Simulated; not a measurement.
# NiO (Fm-3m): probes of nuclei, edges and cores, part 3 of 4

Aim: for NiO (Fm-3m) in the cell below, make these runs: field gradients and densities at the nuclei; the cell as listed in the source, atoms relaxed; band edges over the zone; levels beside the band edges.

DFT PBE+U (U_eff = 6.2 eV on Ni 3d), scalar-relativistic, plane waves, PAW. The steps go on from the part before.

## 4. Band edges over the zone

input.yaml reads:

```yaml
crystal:
  lattice:
    - [1.5035049469, 0.8680464639, 2.4552254345]
    - [-1.5035049469, 0.8680464639, 2.4552254345]
    - [0.0, -5.2027152399, -0.0019676692]
  atoms:
    - { symbol: Ni, position: [1.0, 0.0, 0.0], spin: 1.85 }
    - { symbol: O, position: [0.7499999977, 0.7499999977, 0.2499999934] }
    - { symbol: Ni, position: [1.5, 0.5, 0.5], spin: -1.85 }
    - { symbol: O, position: [1.2500000023, 1.2500000023, 0.7500000066] }
basis:
  ecutwfc: 420
  ecutrho_ratio: 4
kpoints:
  mp_grid: { grid: [10, 10, 6] }
  band_path: { path: [VBM, CBM], npoints: 2 }
hamiltonian:
  xc: pbe
  hubbard: { sites: [{ species: Ni, l: d, u_eff: 6.2 }] }
scf:
  occupations: { method: gaussian, width: 0.05 }
  lower_state_search: "off"
output:
  forces: true
  stress: true
  eigenvalues: true
  populations: true
  hubbard: { sites: [{ species: Ni, l: d }] }
magnetization:
  spin_polarized: true
checkpoint:
  read: start.run
  write: ck
  compress: false
  write_wavefunctions: false
  write_every: 100000
```

It reads its starting density from start.run, saved by an earlier run on this cell.

Run with:

```sh
$ dft run input.yaml --threads 2 --pin off --max-ram 5120MiB --backend cpu --events-out ev --progress --plain --runs-dir out
```

Log:

```text
Warning: 8 symmetry operations that the atoms keep within the bar at which the run's group was sought (crystal.symmetry.tolerance 1.0e-5, or twice it) were not taken beside the 4 unitary ones that the detection took (of a slab, those that keep its plane). If the more symmetric cell is meant, write the vectors of crystal.lattice to more decimals, or, with the positions in fractional coordinates, give it by lengths and angles (which lays the cell in the standard orientation, to which the deck's other Cartesian keys then refer), with the lengths that are meant to be equal typed equal, the angles likewise, and each angle that the symmetry fixes typed at its exact value (of a frozen-density pass: in the run whose state it reads). The detection then takes those 8 too, where the atoms keep them as a group. The lattice (crystal.lattice as typed, or as saved on a frozen-density pass laid at its state's geometry) misses each of them by more than the tolerance, the farthest off changing a squared length by the fraction 1.1e-5. The run does not impose them: its cell is that one, or, where this deck is also told that its lattice was moved onto its group, that cell laid onto the operations that were taken. If the cell is strained on purpose, what lies past the tolerance is rightly left out.
Warning: RAYON_NUM_THREADS=2 ignored (pool sized by the plan → 2); use --threads N
Ni: projections on atomic orbitals take those of the free atom [Ne] 3s2 3p6 3d8 4s2, of charge +0.00 (hamiltonian.pseudopotentials.projection_atoms); the dataset's partial waves leave at most 1.6e-6 of an orbital's norm unspanned inside its sphere
O: projections on atomic orbitals take those of the free atom [He] 2s2 2p4, of charge +0.00 (hamiltonian.pseudopotentials.projection_atoms); the dataset's partial waves leave at most 1.9e-8 of an orbital's norm unspanned inside its sphere
Engine: dft, x86_64-unknown-linux-gnu
Pseudopotentials: kind: paw
Pseudopotential: Ni, paw, valence charge 18, recommended cutoff 420 eV (normal), Ni.paw
Pseudopotential: O, paw, valence charge 6, recommended cutoff 420 eV (normal), O.paw
Functional definition: PBE
  parameter kappa = 0.804
  parameter beta = 0.06672455060314922
  exchange = pbe_x(kappa = kappa, mu = beta*pi^2/3)
  correlation = pbe_c(beta = beta)
Crystal: 4 atoms, lattice volume = 38.406 Å³
Basis set: ecut = 420 eV, 707 PW (Γ), exchange–correlation on 48×48×72 points (8 copies of the dense FFT grid, shifted against one another)
Bands: 32, of which v1, the nominal top of the filled ones, is band 24 counted from 1 (23 counted from 0)
Symmetry: 4 space group operations
k-points: 172 of 600
Non-local potential: Ni, projectors of the file, l = 0: 3, l = 1: 2, l = 2: 3, l = 3: 1
Non-local potential: O, projectors of the file, l = 0: 2, l = 1: 2, l = 2: 1
PAW form: soft (Blöchl's): semilocal exchange-correlation on the pseudo side does not see the compensation charge
PAW one-centre angular grid: Ni, 590 points (default); XC on 64 Gauss nodes
PAW one-centre angular grid: O, 110 points (default); XC on 64 Gauss nodes
Initial density: read from a saved state, or passed on in memory by an earlier SCF of this step, an earlier step, the calling program or the single point that the run made first
Starting moments: Σ|m| = 3.7 μB on 2 of 4 sites; this step starts from the density that it was given
Initial wavefunctions: pseudopotential atomic-orbital guess
Functional: x = pbe(κ = 0.804, μ = 0.2195149727645171), c = pbe(β = 0.06672455060314922)
the translation (0.5, 0.5, 0.5) carries every atom to within crystal.symmetry.tolerance of an atom of its element with the starting moment reversed, but both spin channels are solved: the run starts from a saved state that isn't shown to keep it, or this solve from the single point that its walk made first
iter 1 solved again at ethr=1.11e-8 eV; its pass at ethr=3.10e-3 eV (dr2=5.34e-6 eV) is discarded
SCF iter   1: F=—  HF=-12809.622250 eV  |F-HF|=—  |Δ(HF+E_count)|=         —  Δρ=1.91e-7 (↑1.80e-7 ↓1.91e-7)  dr2=4.07e-11  dr2_m=1.02e-12  M=0.000 μB ∫|m|=3.626 μB  β_m=0.30  ethr=1.11e-8  ⟨swp⟩=3.4  Hψ=71817  notcnv=0
eigensolver tolerance schedule: the retry pair's looser diagonalisation over-reported the residual by 131114.60 of it (diagonalisation noise at 0.89 of the residual, at the tolerance the schedule requests for it); recorded, not acted on — ethr = c·dr2/N_el stays at c = 1.0e-1
preconditioner: auto → none  [insulator: Δε(μ)=2.767 eV  Ē_g=14.596 eV  σ=0.050 eV  W_gap=1.00  n_scr=16 (ndim 8)  ℏωp=33.9 eV  f_vac=0.000  D(μ)=0.00/eV (n_scr^D=0)  ε∞_Penn≈6.4]
SCF iter   2: F=-12809.622250 eV  HF=-12809.622250 eV  |F-HF|=2.55e-11  |Δ(HF+E_count)|=   9.61e-9  Δρ=1.79e-7 (↑1.77e-7 ↓1.79e-7)  dr2=3.59e-11  dr2_m=8.47e-13  M=0.000 μB ∫|m|=3.626 μB  ethr=1.00e-12  ⟨swp⟩=6.0  Hψ=38886  notcnv=0
SCF 1 converged in 2 iterations: F = -12809.622250 eV  dr2 = 3.59e-11
NSCF: frozen V_eff on 68 k-points
the translation (0.5, 0.5, 0.5) carries every atom to within crystal.symmetry.tolerance of an atom of its element with the starting moment reversed, but both spin channels are solved: the SCF whose density it solves on was not solved under it
NSCF: frozen V_eff on 68 k-points
the translation (0.5, 0.5, 0.5) carries every atom to within crystal.symmetry.tolerance of an atom of its element with the starting moment reversed, but both spin channels are solved: the SCF whose density it solves on was not solved under it
NSCF: frozen V_eff on 36 k-points
the translation (0.5, 0.5, 0.5) carries every atom to within crystal.symmetry.tolerance of an atom of its element with the starting moment reversed, but both spin channels are solved: the SCF whose density it solves on was not solved under it
NSCF: frozen V_eff on 10 k-points
the translation (0.5, 0.5, 0.5) carries every atom to within crystal.symmetry.tolerance of an atom of its element with the starting moment reversed, but both spin channels are solved: the SCF whose density it solves on was not solved under it
NSCF: frozen V_eff on 37 k-points
the translation (0.5, 0.5, 0.5) carries every atom to within crystal.symmetry.tolerance of an atom of its element with the starting moment reversed, but both spin channels are solved: the SCF whose density it solves on was not solved under it
NSCF: frozen V_eff on 17 k-points
the translation (0.5, 0.5, 0.5) carries every atom to within crystal.symmetry.tolerance of an atom of its element with the starting moment reversed, but both spin channels are solved: the SCF whose density it solves on was not solved under it
NSCF: frozen V_eff on 13 k-points
the translation (0.5, 0.5, 0.5) carries every atom to within crystal.symmetry.tolerance of an atom of its element with the starting moment reversed, but both spin channels are solved: the SCF whose density it solves on was not solved under it
NSCF: frozen V_eff on 29 k-points
the translation (0.5, 0.5, 0.5) carries every atom to within crystal.symmetry.tolerance of an atom of its element with the starting moment reversed, but both spin channels are solved: the SCF whose density it solves on was not solved under it
NSCF: frozen V_eff on 7 k-points
the translation (0.5, 0.5, 0.5) carries every atom to within crystal.symmetry.tolerance of an atom of its element with the starting moment reversed, but both spin channels are solved: the SCF whose density it solves on was not solved under it
NSCF: frozen V_eff on 3 k-points
the translation (0.5, 0.5, 0.5) carries every atom to within crystal.symmetry.tolerance of an atom of its element with the starting moment reversed, but both spin channels are solved: the SCF whose density it solves on was not solved under it
NSCF: frozen V_eff on 24 k-points
the translation (0.5, 0.5, 0.5) carries every atom to within crystal.symmetry.tolerance of an atom of its element with the starting moment reversed, but both spin channels are solved: the SCF whose density it solves on was not solved under it
NSCF: frozen V_eff on 7 k-points
the translation (0.5, 0.5, 0.5) carries every atom to within crystal.symmetry.tolerance of an atom of its element with the starting moment reversed, but both spin channels are solved: the SCF whose density it solves on was not solved under it
NSCF: frozen V_eff on 3 k-points
the translation (0.5, 0.5, 0.5) carries every atom to within crystal.symmetry.tolerance of an atom of its element with the starting moment reversed, but both spin channels are solved: the SCF whose density it solves on was not solved under it
NSCF: frozen V_eff on 3 k-points
the translation (0.5, 0.5, 0.5) carries every atom to within crystal.symmetry.tolerance of an atom of its element with the starting moment reversed, but both spin channels are solved: the SCF whose density it solves on was not solved under it
SCF converged after 2 iterations
Magnetization: 0.0000 μB (24.0000 up, 24.0000 down)
Absolute magnetization: 3.6228 μB (∫|ρ↑−ρ↓|, with the PAW one-centre terms)
Spin contamination: 1.9329 ħ² per cell (⟨S²⟩ above its minimum at these occupations)
Per-site moments (μB) at R_I (Å): [(1.68506040298182, 0.8767378764942735), (-1.5478499085896375e-8, 0.8767378764942735), (-1.6850603854396593, 0.8767378915489912), (-1.5478498653466773e-8, 0.8767378764942735)]
Free energy (F): -12809.622250 eV
Harris-Foulkes:  -12809.622250 eV  (|F-HF|=2.55e-11)
Internal energy: -12809.622250 eV  (E = F + TS)
E sigma→0 (E₀):  -12809.622250 eV
Fermi energy:    13.423317 eV
--- Per-component energies (eV) ---
  E_band       = -759.220882
  E_kinetic    = 897.112944
  E_local      = -8154.648836  (includes V_loc(G=0)·N_el)
  E_nonlocal   = 1380.057499
  E_hartree    = 3344.847965
  E_xc         = -311.215483
  E_vxc        = -399.075666  (∫ρ·V_xc dr)
  E_hubbard    = 1.639019  (on-site DFT+U / exact-exchange correction)
  E_vhub       = -47.967040  (the Hubbard potential's part of the band-sum identity)
  E_paw        = -3578.877243  (= ΣΔE_a)
  E_vpaw       = -1124.401922  (= ΣTr[D̂ρ^β])
  E_aug_tail   = 0.006186  (compensation charges beyond the density's cutoff)
  E_ewald      = -6388.544302
  E_smearing   = -0.000000  (= −TS)
  E_closure    = 0.000000  (closes the sum)
  Σ components = -12809.622250   (vs F -12809.622250, Δ=0.00e0)
--- Forces (eV/Å), atoms counted from 1 ---
  atom   1  Ni     0.00000000     0.00000000     0.00000000
  atom   2  O      0.00000000    -0.00000054     0.00000021
  atom   3  Ni     0.00000000     0.00000000     0.00000000
  atom   4  O      0.00000000     0.00000054    -0.00000021
  max |Σ_I F_I| component: 0.00e0 eV/Å
--- Stress (GPa, compression-positive) ---
       -0.000832       0.000000       0.000000
        0.000000      -0.001174       0.000055
        0.000000       0.000069      -0.000729
  P = ⅓ Tr σ = -0.0009 GPa (-0.009 kbar)
--- Band table (eV; the first three rows and the last of 344) ---
  k-point 0 ↑: bands = ["-91.7653", "-89.5673", "-52.1344", "-52.1258", "-52.1258", "-49.9900", "-49.9793", "-49.9793", "-5.9851", "-4.6599", "5.0439", "5.8057", "5.8058", "7.3806", "7.3806", "7.6270", "8.4183", "8.4183", "9.7972", "11.2113", "11.2113", "11.2230", "11.2743", "11.2743", "14.8065", "16.1929", "16.1930", "18.9076", "23.2316", "27.0572", "27.0572", "30.9183"]
  k-point 1 ↑: bands = ["-91.7653", "-89.5673", "-52.1344", "-52.1258", "-52.1258", "-49.9901", "-49.9794", "-49.9794", "-5.9092", "-4.7656", "5.2527", "5.8221", "5.8222", "7.3935", "7.3935", "7.5538", "8.3739", "8.3739", "9.7432", "10.7925", "10.9078", "10.9078", "11.6173", "11.6173", "15.3582", "16.1504", "16.1504", "18.8398", "23.3885", "27.3275", "27.3275", "29.2387"]
  k-point 2 ↑: bands = ["-91.7651", "-89.5671", "-52.1344", "-52.1258", "-52.1258", "-49.9902", "-49.9794", "-49.9794", "-5.6945", "-5.0386", "5.8090", "5.8562", "5.8562", "7.2757", "7.4223", "7.4223", "8.2814", "8.2814", "9.6042", "10.1363", "10.6877", "10.6877", "11.9207", "11.9207", "16.0636", "16.0636", "16.4790", "18.4593", "24.0353", "27.1423", "28.0994", "28.0994"]
  k-point 171 ↓: bands = ["-91.7640", "-89.5656", "-52.1428", "-52.1322", "-52.1302", "-49.9989", "-49.9879", "-49.9844", "-4.7997", "-4.5643", "5.7600", "5.9264", "6.0128", "6.2892", "7.4524", "7.6047", "7.8505", "8.5614", "9.2225", "9.6309", "9.9912", "10.2055", "10.8208", "11.4529", "16.0594", "16.0719", "20.5998", "20.8323", "22.9158", "23.0544", "24.8270", "24.8456"]
Occupation matrices written to <dir>
--- Löwdin populations: 4 sites ---
  site symbol       q [e]    m [muB]
     0     Ni     16.8035     1.6839
     1      O      7.0752    -0.0000
     2     Ni     16.8035    -1.6839
     3      O      7.0752    -0.0000
  spilling = 0.005054 (of n_electrons = 48.000000)
--- Occupation matrices: 2 shells (run DFT+U table (all-electron-ortho-atomic); ε = 3.21e-4) ---
  Ni0 d_3D: site group C2h (2/m)
  Ni0 d_3D up     Tr n = 4.9874  λ = 0.995 0.995 0.999 0.999 0.999  [2× xz 0.34 (Eg 1.00) Ag(0.50) | 3× z2 0.33 (T2g 1.00) Ag(0.67)]
  Ni0 d_3D dn     Tr n = 3.2780  λ = 0.143 0.143 0.998 0.998 0.998  [2× xz 0.33 (Eg 1.00) Ag(0.50) | 3× z2 0.33 (T2g 1.00) Ag(0.67)]
  Ni2 d_3D: site group C2h (2/m)
  Ni2 d_3D up     Tr n = 3.2780  λ = 0.143 0.143 0.998 0.998 0.998  [2× xz 0.33 (Eg 1.00) Ag(0.50) | 3× z2 0.33 (T2g 1.00) Ag(0.67)]
  Ni2 d_3D dn     Tr n = 4.9874  λ = 0.995 0.995 0.999 0.999 0.999  [2× xz 0.34 (Eg 1.00) Ag(0.50) | 3× z2 0.33 (T2g 1.00) Ag(0.67)]
  Tr n, λ and their labels are of the run-group-symmetrised matrices; stabiliser: 8 of 16 elements of G0×{1,Θ} (closed), max defect 2.6e-8 at τ = 6.8e-5
```

Wall time 44 s (2 threads of AMD EPYC (Zen 3), shared host); peak memory 0.7 GiB.

This gives: volume 9.601 Å³/atom, pressure 0.00 GPa, gap on the mesh 2.77 eV, moments in the atoms' spheres Ni 1.69, -1.69 μB.

[end of part 3 of 4]
